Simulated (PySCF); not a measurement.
# H9N3Ra (Ra(NH3)32+): the cost of one run

Computed with PySCF 2.14.0. Level: r2SCAN, Ra CRENBL with ECP78, N def2-SVP, H def2-SVP; scalar-relativistic core potentials, no spin–orbit coupling.

1 further run of the same task is left out (for a known fault of the program).

## 1. Where the work starts

13 atoms, charge 2, spin multiplicity 1.

Bond lengths: Ra1–N2 2.890 Å, Ra1–N6 2.890 Å, Ra1–N10 2.890 Å, N2–H3 1.020 Å, N2–H4 1.020 Å, N2–H5 1.020 Å, N6–H7 1.020 Å, N6–H8 1.020 Å, N6–H9 1.020 Å, N10–H11 1.020 Å, N10–H12 1.020 Å, N10–H13 1.020 Å. Angles: N2–Ra1–N6 120.0°, N2–Ra1–N10 120.0°, N6–Ra1–N10 120.0°, Ra1–N2–H3 113.0°, Ra1–N2–H4 113.0°, Ra1–N2–H5 113.0°, H3–N2–H4 105.8°, H3–N2–H5 105.8°, H4–N2–H5 105.8°, Ra1–N6–H7 113.0°, Ra1–N6–H8 113.0°, Ra1–N6–H9 113.0°, H7–N6–H8 105.8°, H7–N6–H9 105.8°, H8–N6–H9 105.8°, Ra1–N10–H11 113.0°, Ra1–N10–H12 113.0°, Ra1–N10–H13 113.0° and more.

Geometry (Å):

```xyz
13
charge 2, multiplicity 1
Ra    0.0000    0.0000    0.0000
N     2.8900    0.0000    0.0000
H     3.2880   -0.4696    0.8133
H     3.2880   -0.4696   -0.8133
H     3.2880    0.9392    0.0000
N    -1.4450    2.5028    0.0000
H    -1.2373    3.0822    0.8133
H    -1.2373    3.0822   -0.8133
H    -2.4573    2.3779    0.0000
N    -1.4450   -2.5028    0.0000
H    -2.0506   -2.6127    0.8133
H    -2.0506   -2.6127   -0.8133
H    -0.8306   -3.3170    0.0000
```

Formal oxidation states: Ra +2.

## 2. SCF at the start, singlet

Input file run.py (the lines that set the calculation):

```python
mol = gto.M(atom='''
Ra     0.00000     0.00000     0.00000
N      2.89000     0.00000     0.00000
H      3.28800    -0.46960     0.81330
H      3.28800    -0.46960    -0.81330
H      3.28800     0.93920     0.00000
N     -1.44500     2.50280     0.00000
H     -1.23730     3.08220     0.81330
H     -1.23730     3.08220    -0.81330
H     -2.45730     2.37790     0.00000
N     -1.44500    -2.50280     0.00000
H     -2.05060    -2.61270     0.81330
H     -2.05060    -2.61270    -0.81330
H     -0.83060    -3.31700     0.00000''',
    basis={'Ra': 'CRENBL', 'N': 'def2-SVP', 'H': 'def2-SVP'},
    ecp={'Ra': 'CRENBL'},
    charge=2, spin=0)
mf = dft.RKS(mol, xc='R2SCAN')
mf.grids.atom_grid = (50, 194)
mf = mf.density_fit()  # fitting sets: Ra AutoAux, N def2-universal-JKFIT, H def2-universal-JKFIT
mf.conv_tol = 1e-08; mf.max_cycle = 55
mf.kernel(dm0)  # dm0: free metal ions and neutral atoms
```

Run with:

```
> OMP_NUM_THREADS=2 python run.py
```

What time and memory should one allow on 2 threads of Arm Neoverse N1, shared host?

About 8.1 s, with a peak of 0.81 GiB.
